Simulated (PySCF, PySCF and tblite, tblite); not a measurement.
**C₇H₁₂S: conformers and averaged spectra**

Aim: find the conformers of C₇H₁₂S (`C=C[C@@H]1CCCSC1`), weigh them, and average their properties.

Programs: PySCF 2.14.0 with density-fitted response routines of our own, and tblite 0.8.0. All values are computed, except where a source is named. Atoms count from 0 throughout.

### Step 1. The molecule as given

20 atoms, charge 0, multiplicity 1; geometry from: MMFF94s geometry.

Bonds of the start (Å): C0–C1 1.33, C0–H8 1.09, C0–H9 1.09, C1–C2 1.53, C1–H10 1.08, C2–C3 1.55, C2–C7 1.53, C2–H11 1.10, C3–C4 1.53, C3–H12 1.09, C3–H13 1.10, C4–C5 1.52, C4–H14 1.11, C4–H15 1.10, C5–H16 1.10, C5–H17 1.10, C5–S6 1.81, C7–H18 1.09, C7–H19 1.10, S6–C7 1.81.

### Step 2. GFN2-xTB relaxation, conformer 1

Job settings and geometry (Å):

```
{"job": {"xc": "GFN2-xTB", "basis": "xTB", "kind": "relax"}, "charge": 0, "multiplicity": 1}
C     -3.108100    -0.200100     0.049200
C     -1.904900    -0.463900    -0.449500
C     -0.597400    -0.140100     0.276400
C      0.209700     0.851200    -0.592200
C      1.520200     1.262700     0.086500
C      2.452000     0.094100     0.348300
S      1.713300    -1.109700     1.477900
C      0.174600    -1.422500     0.576200
H     -4.006400    -0.461300    -0.506300
H     -3.255900     0.287300     1.016300
H     -1.827000    -0.958100    -1.412100
H     -0.847700     0.353300     1.228300
H     -0.389500     1.746700    -0.769500
H      0.434500     0.397100    -1.565800
H      2.029800     1.985200    -0.577700
H      1.306600     1.805000     1.023300
H      3.385000     0.463300     0.807800
H      2.725500    -0.417600    -0.581600
H      0.416500    -1.959800    -0.345800
H     -0.436100    -2.101900     1.188000
```

Started as:

```console
$ OMP_NUM_THREADS=1 python ens_run.py task.json out
```

One launch serves the whole session.

Output:

```text
step      E/eV     max force
  0    -662.03754    0.859
  1    -662.07333    0.371
  2    -662.08617    0.282
  3    -662.09146    0.258
  4    -662.09569    0.186
  5    -662.10046    0.164
  6    -662.10286    0.119
  7    -662.10460    0.136
  8    -662.10575    0.093
  9    -662.10670    0.081
 10    -662.10763    0.066
 11    -662.10866    0.102
 12    -662.10967    0.100
 13    -662.11047    0.054
 14    -662.11099    0.053
 15    -662.11139    0.054
 16    -662.11176    0.065
 17    -662.11208    0.049
 18    -662.11232    0.033
 19    -662.11232    0.033
 20    -662.11243    0.026
 21    -662.11267    0.043
 22    -662.11274    0.038
 23    -662.11283    0.036
 24    -662.11298    0.029
 25    -662.11306    0.028
 26    -662.11319    0.022
 27    -662.11327    0.017
 28    -662.11332    0.018
 29    -662.11335    0.018
 30    -662.11339    0.014
 31    -662.11342    0.013
 32    -662.11346    0.013
 33    -662.11349    0.013
 34    -662.11352    0.015
 35    -662.11355    0.014
 36    -662.11359    0.012
 37    -662.11362    0.014
 38    -662.11364    0.011
 39    -662.11366    0.009
 40    -662.11367    0.007
 41    -662.11368    0.006
 42    -662.11368    0.006
 43    -662.11369    0.006
 44    -662.11370    0.007
 45    -662.11370    0.006
 46    -662.11371    0.006
 47    -662.11372    0.007
 48    -662.11373    0.008
 49    -662.11374    0.007
 50    -662.11374    0.009
 51    -662.11375    0.009
 52    -662.11376    0.008
 53    -662.11378    0.009
 54    -662.11379    0.008
 55    -662.11379    0.006
 56    -662.11380    0.006
 57    -662.11380    0.006
 58    -662.11381    0.006
 59    -662.11381    0.005
 60    -662.11381    0.005
 61    -662.11382    0.006
 62    -662.11382    0.005
 63    -662.11382    0.005
 64    -662.11383    0.004
 65    -662.11383    0.006
 66    -662.11383    0.007
 67    -662.11384    0.006
 68    -662.11384    0.005
 69    -662.11384    0.003
```

Hardware: 1 thread of Arm Neoverse V2, shared host.

The energy fell by 0.076 eV, and the atoms moved 0.05 Å (root mean square).

GFN2-xTB relaxation, conformer 2:

Job settings and geometry (Å):

```
{"job": {"xc": "GFN2-xTB", "basis": "xTB", "kind": "relax"}, "charge": 0, "multiplicity": 1}
C      2.956200    -0.359800     0.251000
C      2.012400     0.343100    -0.425500
C      0.557800    -0.007300    -0.593600
C     -0.299900     1.110900     0.047700
C     -1.799600     0.942400    -0.185800
C     -2.369100    -0.361200     0.345500
S     -1.590600    -1.795200    -0.444300
C      0.155300    -1.393700    -0.083200
H      3.977300    -0.001000     0.298900
H      2.730300    -1.288000     0.772000
H      2.333800     1.258700    -0.905000
H      0.364600     0.018700    -1.679700
H      0.003500     2.085100    -0.320500
H     -0.110100     1.124700     1.136100
H     -2.325700     1.787600     0.290100
H     -2.008200     1.030400    -1.255300
H     -3.440100    -0.401300     0.161500
H     -2.220700    -0.433600     1.431600
H      0.301700    -1.482100     1.000200
H      0.765900    -2.167700    -0.562700
```

Output:

```text
step      E/eV     max force
  0    -661.96144    2.260
  1    -662.00010    1.748
  2    -662.02912    0.249
  3    -662.03672    0.255
  4    -662.04736    0.228
  5    -662.05121    0.196
  6    -662.05592    0.112
  7    -662.05810    0.141
  8    -662.05995    0.124
  9    -662.06123    0.085
 10    -662.06255    0.100
 11    -662.06398    0.113
 12    -662.06568    0.148
 13    -662.06727    0.121
 14    -662.06837    0.072
 15    -662.06897    0.056
 16    -662.06939    0.049
 17    -662.06977    0.052
 18    -662.07012    0.034
 19    -662.07012    0.034
 20    -662.07027    0.027
 21    -662.07045    0.047
 22    -662.07051    0.027
 23    -662.07059    0.042
 24    -662.07073    0.040
 25    -662.07079    0.023
 26    -662.07087    0.018
 27    -662.07094    0.029
 28    -662.07099    0.021
 29    -662.07103    0.015
 30    -662.07107    0.017
 31    -662.07111    0.027
 32    -662.07115    0.023
 33    -662.07118    0.013
 34    -662.07121    0.010
 35    -662.07123    0.015
 36    -662.07124    0.012
 37    -662.07126    0.012
 38    -662.07127    0.008
 39    -662.07128    0.010
 40    -662.07128    0.008
 41    -662.07129    0.005
 42    -662.07129    0.006
 43    -662.07130    0.007
 44    -662.07130    0.006
 45    -662.07130    0.004
 46    -662.07131    0.004
```

Hardware: 1 thread of Arm Neoverse V2, shared host.

Relaxing gained 0.110 eV and moved the atoms by 0.05 Å on average (rms).

### Step 3. GFN2-xTB relaxation, conformer 3

Job settings and geometry (Å):

```
{"job": {"xc": "GFN2-xTB", "basis": "xTB", "kind": "relax"}, "charge": 0, "multiplicity": 1}
C      2.709900    -0.785900    -0.584900
C      2.106900     0.123600     0.202200
C      0.646300     0.232900     0.560400
C     -0.231100    -0.924100     0.043200
C     -1.690500    -0.831700     0.503800
C     -2.390700     0.421300    -0.019500
S     -1.590200     1.932600     0.598500
C      0.116300     1.594600     0.056500
H      3.781200    -0.761100    -0.739800
H      2.147000    -1.564700    -1.093800
H      2.751700     0.859200     0.686300
H      0.584700     0.229100     1.657300
H      0.169400    -1.879200     0.436100
H     -0.193500    -0.982500    -1.047200
H     -2.232800    -1.699900     0.125100
H     -1.750400    -0.873500     1.603700
H     -3.428500     0.430000     0.315800
H     -2.389100     0.439800    -1.111700
H      0.135500     1.640600    -1.036800
H      0.742800     2.409600     0.430100
```

Output:

```text
step      E/eV     max force
  0    -661.98716    1.336
  1    -662.01186    1.117
  2    -662.02815    0.274
  3    -662.03709    0.311
  4    -662.04554    0.291
  5    -662.05081    0.200
  6    -662.05574    0.156
  7    -662.05854    0.147
  8    -662.06034    0.098
  9    -662.06160    0.086
 10    -662.06295    0.114
 11    -662.06447    0.157
 12    -662.06608    0.134
 13    -662.06743    0.079
 14    -662.06834    0.070
 15    -662.06898    0.053
 16    -662.06952    0.062
 17    -662.06996    0.052
 18    -662.07025    0.031
 19    -662.07025    0.031
 20    -662.07036    0.023
 21    -662.07057    0.041
 22    -662.07062    0.030
 23    -662.07069    0.036
 24    -662.07080    0.021
 25    -662.07084    0.016
 26    -662.07091    0.020
 27    -662.07095    0.014
 28    -662.07098    0.012
 29    -662.07100    0.012
 30    -662.07103    0.014
 31    -662.07105    0.011
 32    -662.07107    0.013
 33    -662.07109    0.011
 34    -662.07111    0.009
 35    -662.07112    0.007
 36    -662.07112    0.007
 37    -662.07113    0.007
 38    -662.07114    0.006
 39    -662.07114    0.005
 40    -662.07114    0.004
 41    -662.07115    0.004
```

Gain 0.084 eV; displacement 0.05 Å root mean square.

**GFN2-xTB relaxation, conformer 4**

Job settings and geometry (Å):

```
{"job": {"xc": "GFN2-xTB", "basis": "xTB", "kind": "relax"}, "charge": 0, "multiplicity": 1}
C      2.860600     0.823300    -0.043100
C      1.544800     0.700600     0.233700
C      0.730100    -0.526100    -0.105600
C     -0.346400    -0.186700    -1.176100
C     -1.502300     0.670300    -0.657700
C     -2.272900     0.035500     0.483500
S     -1.212600    -0.233900     1.932400
C      0.122800    -1.188500     1.140200
H      3.398200     1.721100     0.241700
H      3.403300     0.049100    -0.554900
H      1.048000     1.509100     0.764600
H      1.391400    -1.265800    -0.561700
H     -0.762900    -1.134600    -1.543500
H      0.129100     0.304700    -2.026800
H     -1.139500     1.673700    -0.374100
H     -2.199900     0.836900    -1.484900
H     -2.701900    -0.918000     0.183600
H     -3.095700     0.683400     0.784700
H      0.894200    -1.374400     1.891000
H     -0.293500    -2.168800     0.870100
```

Output:

```text
step      E/eV     max force
  0    -661.95617    1.776
  1    -661.98673    1.470
  2    -662.00841    0.248
  3    -662.01694    0.264
  4    -662.02728    0.273
  5    -662.03241    0.195
  6    -662.03732    0.129
  7    -662.03959    0.111
  8    -662.04138    0.107
  9    -662.04294    0.117
 10    -662.04465    0.109
 11    -662.04641    0.120
 12    -662.04830    0.100
 13    -662.05007    0.088
 14    -662.05143    0.075
 15    -662.05238    0.070
 16    -662.05321    0.082
 17    -662.05411    0.068
 18    -662.05490    0.055
 19    -662.05543    0.044
 20    -662.05576    0.042
 21    -662.05602    0.035
 22    -662.05602    0.035
 23    -662.05615    0.030
 24    -662.05638    0.028
 25    -662.05649    0.028
 26    -662.05676    0.036
 27    -662.05693    0.045
 28    -662.05708    0.028
 29    -662.05722    0.026
 30    -662.05739    0.031
 31    -662.05755    0.029
 32    -662.05771    0.031
 33    -662.05786    0.033
 34    -662.05803    0.030
 35    -662.05818    0.029
 36    -662.05832    0.028
 37    -662.05847    0.032
 38    -662.05864    0.032
 39    -662.05884    0.030
 40    -662.05904    0.035
 41    -662.05924    0.032
 42    -662.05947    0.035
 43    -662.05974    0.039
 44    -662.06001    0.032
 45    -662.06021    0.027
 46    -662.06036    0.025
 47    -662.06048    0.029
 48    -662.06062    0.032
 49    -662.06074    0.025
 50    -662.06082    0.021
 51    -662.06089    0.022
 52    -662.06097    0.026
 53    -662.06105    0.023
 54    -662.06113    0.021
 55    -662.06119    0.017
 56    -662.06125    0.018
 57    -662.06131    0.023
 58    -662.06138    0.022
 59    -662.06147    0.021
 60    -662.06157    0.023
 61    -662.06167    0.024
 62    -662.06178    0.024
 63    -662.06187    0.021
 64    -662.06196    0.025
 65    -662.06205    0.026
 66    -662.06213    0.032
 67    -662.06221    0.027
 68    -662.06227    0.018
 69    -662.06233    0.019
 70    -662.06240    0.019
 71    -662.06251    0.030
 72    -662.06263    0.028
 73    -662.06274    0.022
 74    -662.06283    0.022
 75    -662.06295    0.029
 76    -662.06310    0.036
 77    -662.06327    0.029
 78    -662.06342    0.026
 79    -662.06354    0.020
 80    -662.06364    0.025
 81    -662.06372    0.027
 82    -662.06381    0.027
 83    -662.06391    0.024
 84    -662.06408    0.037
 85    -662.06424    0.038
 86    -662.06447    0.036
 87    -662.06465    0.025
 88    -662.06477    0.020
 89    -662.06485    0.033
 90    -662.06492    0.032
 91    -662.06501    0.021
 92    -662.06512    0.019
 93    -662.06518    0.026
 94    -662.06524    0.023
 95    -662.06528    0.014
 96    -662.06531    0.021
 97    -662.06534    0.015
 98    -662.06537    0.016
 99    -662.06541    0.015
100    -662.06545    0.014
101    -662.06548    0.014
102    -662.06552    0.016
103    -662.06555    0.012
104    -662.06559    0.015
105    -662.06563    0.013
106    -662.06565    0.009
107    -662.06566    0.006
108    -662.06567    0.006
109    -662.06568    0.005
110    -662.06568    0.004
111    -662.06568    0.003
```

The energy fell by 0.110 eV, and the atoms moved 0.20 Å (root mean square).

### Step 4. GFN2-xTB relaxation, conformer 5

Job settings and geometry (Å):

```
{"job": {"xc": "GFN2-xTB", "basis": "xTB", "kind": "relax"}, "charge": 0, "multiplicity": 1}
C     -2.447100     0.073100     0.951700
C     -1.755100    -0.583800     0.018200
C     -0.627000    -0.065500    -0.857800
C      0.599500    -0.969600    -0.790700
C      1.390300    -0.845800     0.525800
C      1.961000     0.550400     0.716100
S      0.673300     1.820400     0.818200
C     -0.237400     1.424200    -0.700100
H     -3.231600    -0.430800     1.516600
H     -2.290900     1.120500     1.190300
H     -2.013600    -1.636800    -0.134800
H     -1.034000    -0.165400    -1.881400
H      1.259800    -0.748400    -1.616200
H      0.304000    -2.026000    -0.911500
H      0.765700    -1.118800     1.377900
H      2.219200    -1.559200     0.505700
H      2.648200     0.813400    -0.095700
H      2.544800     0.576200     1.646600
H     -1.131400     2.063800    -0.741400
H      0.397200     1.718800    -1.540500
```

Output:

```text
step      E/eV     max force
  0    -661.91470    0.935
  1    -661.95306    0.600
  2    -661.96923    0.394
  3    -661.97966    0.297
  4    -661.99224    0.228
  5    -661.99978    0.199
  6    -662.00464    0.146
  7    -662.00727    0.153
  8    -662.00964    0.120
  9    -662.01200    0.130
 10    -662.01459    0.132
 11    -662.01760    0.150
 12    -662.02139    0.168
 13    -662.02562    0.178
 14    -662.02903    0.155
 15    -662.03088    0.077
 16    -662.03191    0.068
 17    -662.03286    0.079
 18    -662.03380    0.095
 19    -662.03453    0.064
 20    -662.03501    0.052
 21    -662.03533    0.039
 22    -662.03533    0.039
 23    -662.03549    0.038
 24    -662.03581    0.045
 25    -662.03595    0.051
 26    -662.03618    0.047
 27    -662.03643    0.031
 28    -662.03658    0.030
 29    -662.03682    0.033
 30    -662.03708    0.043
 31    -662.03735    0.038
 32    -662.03760    0.035
 33    -662.03783    0.038
 34    -662.03805    0.037
 35    -662.03825    0.038
 36    -662.03844    0.036
 37    -662.03866    0.035
 38    -662.03893    0.036
 39    -662.03922    0.037
 40    -662.03949    0.041
 41    -662.03973    0.041
 42    -662.03995    0.037
 43    -662.04016    0.035
 44    -662.04032    0.029
 45    -662.04041    0.021
 46    -662.04048    0.020
 47    -662.04053    0.015
 48    -662.04057    0.014
 49    -662.04059    0.010
 50    -662.04061    0.010
 51    -662.04062    0.009
 52    -662.04064    0.009
 53    -662.04065    0.008
 54    -662.04067    0.009
 55    -662.04068    0.009
 56    -662.04069    0.008
 57    -662.04070    0.007
 58    -662.04071    0.006
 59    -662.04071    0.006
 60    -662.04072    0.005
 61    -662.04073    0.007
 62    -662.04073    0.006
 63    -662.04074    0.005
 64    -662.04074    0.005
 65    -662.04075    0.005
 66    -662.04075    0.005
 67    -662.04075    0.003
```

Hardware: 1 thread of Arm Neoverse V2, shared host.

The energy fell by 0.126 eV, and the atoms moved 0.11 Å (root mean square).

### Step 5. Shieldings, conformer 1: B3LYP/6-31G*

Job settings and geometry (Å):

```
{"job": {"xc": "B3LYP", "basis": "6-31G*", "kind": "nmr", "pop": true}, "charge": 0, "multiplicity": 1}
C     -3.095094    -0.202368     0.068596
C     -1.897729    -0.460470    -0.421510
C     -0.608812    -0.118224     0.264147
C      0.215516     0.839750    -0.606094
C      1.508299     1.274783     0.081206
C      2.430882     0.098113     0.351658
S      1.668158    -1.075345     1.515001
C      0.170796    -1.402725     0.538658
H     -3.996983    -0.465259    -0.457590
H     -3.224446     0.285873     1.020694
H     -1.791860    -0.951889    -1.380445
H     -0.824933     0.366853     1.221739
H     -0.389585     1.721173    -0.829490
H      0.454274     0.349283    -1.554023
H      2.031580     1.994463    -0.553980
H      1.272430     1.767703     1.027036
H      3.358735     0.420823     0.821402
H      2.663426    -0.444770    -0.566376
H      0.473559    -1.887337    -0.391685
H     -0.423361    -2.099752     1.128536
```

Output:

```text
coarse grid: 16672 points
cycle   1  E = -672.1497749085  dE =  8.800e-01  |g| = 4.590e-01  |ddm| = 4.083e+00
cycle   2  E = -672.1461481337  dE =  3.627e-03  |g| = 4.888e-01  |ddm| = 1.131e+00
cycle   3  E = -672.2112119197  dE = -6.506e-02  |g| = 6.252e-02  |ddm| = 6.101e-01
cycle   4  E = -672.2120980338  dE = -8.861e-04  |g| = 2.614e-02  |ddm| = 1.234e-01
cycle   5  E = -672.2122611495  dE = -1.631e-04  |g| = 9.599e-03  |ddm| = 3.425e-02
cycle   6  E = -672.2122825966  dE = -2.145e-05  |g| = 3.386e-03  |ddm| = 1.140e-02
cycle   7  E = -672.2122855661  dE = -2.970e-06  |g| = 4.269e-04  |ddm| = 3.430e-03
final grid: 154672 points
cycle   8  E = -672.1339843218  dE = -4.062e-05  |g| = 7.336e-03  |ddm| = 3.078e-02
cycle   9  E = -672.1339764421  dE =  7.880e-06  |g| = 9.181e-03  |ddm| = 1.785e-02
cycle  10  E = -672.1339987250  dE = -2.228e-05  |g| = 1.371e-03  |ddm| = 1.095e-02
cycle  11  E = -672.1339992116  dE = -4.867e-07  |g| = 3.409e-04  |ddm| = 1.815e-03
cycle  12  E = -672.1339992395  dE = -2.783e-08  |g| = 1.019e-04  |ddm| = 3.966e-04
cycle  13  E = -672.1339992420  dE = -2.520e-09  |g| = 3.026e-05  |ddm| = 1.295e-04
cycle  14  E = -672.1339992422  dE = -2.403e-10  |g| = 4.560e-06  |ddm| = 3.828e-05
converged SCF energy = -672.1339992422

GIAO shielding tensors (ppm)
atom      isotropic    diamagn.    paramagn.     s11        s22        s33       span
  0 C       84.772     256.303    -171.531     -9.875     99.832    164.359    174.234
  1 C       56.686     252.893    -196.207    -53.062     67.171    155.949    209.011
  2 C      143.661     242.585     -98.924    122.953    142.616    165.415     42.463
  3 C      156.679     245.372     -88.693    149.810    156.376    163.852     14.042
  4 C      161.984     243.025     -81.041    150.452    165.689    169.813     19.361
  5 C      157.942     246.673     -88.731    151.777    157.562    164.487     12.711
  6 S      523.576    1055.046    -531.469    407.133    503.915    659.681    252.548
  7 C      153.033     248.476     -95.443    144.457    150.103    164.539     20.082
  8 H       27.680      28.882      -1.202     25.085     26.369     31.587      6.503
  9 H       27.409      32.718      -5.309     24.145     26.302     31.781      7.636
 10 H       26.702      30.959      -4.257     23.776     25.884     30.445      6.669
 11 H       29.937      32.942      -3.005     26.903     29.262     33.647      6.745
 12 H       30.579      31.218      -0.639     26.010     30.138     35.589      9.579
 13 H       31.191      32.407      -1.216     28.070     30.257     35.246      7.176
 14 H       30.465      29.381       1.084     25.740     28.771     36.883     11.143
 15 H       30.557      30.202       0.356     27.687     28.614     35.370      7.683
 16 H       30.106      28.847       1.259     25.119     28.007     37.191     12.072
 17 H       29.876      30.164      -0.288     25.357     28.676     35.595     10.238
 18 H       29.937      31.476      -1.540     25.256     29.831     34.724      9.469
 19 H       30.065      30.201      -0.136     24.919     29.375     35.900     10.981
```

It took 21 s on 1 thread of Arm Neoverse V2, shared host; peak memory 0.73 GiB.

Key values: HOMO -5.79 eV, LUMO 0.47 eV; dipole 1.81 D.

[end of part 1 of 4]
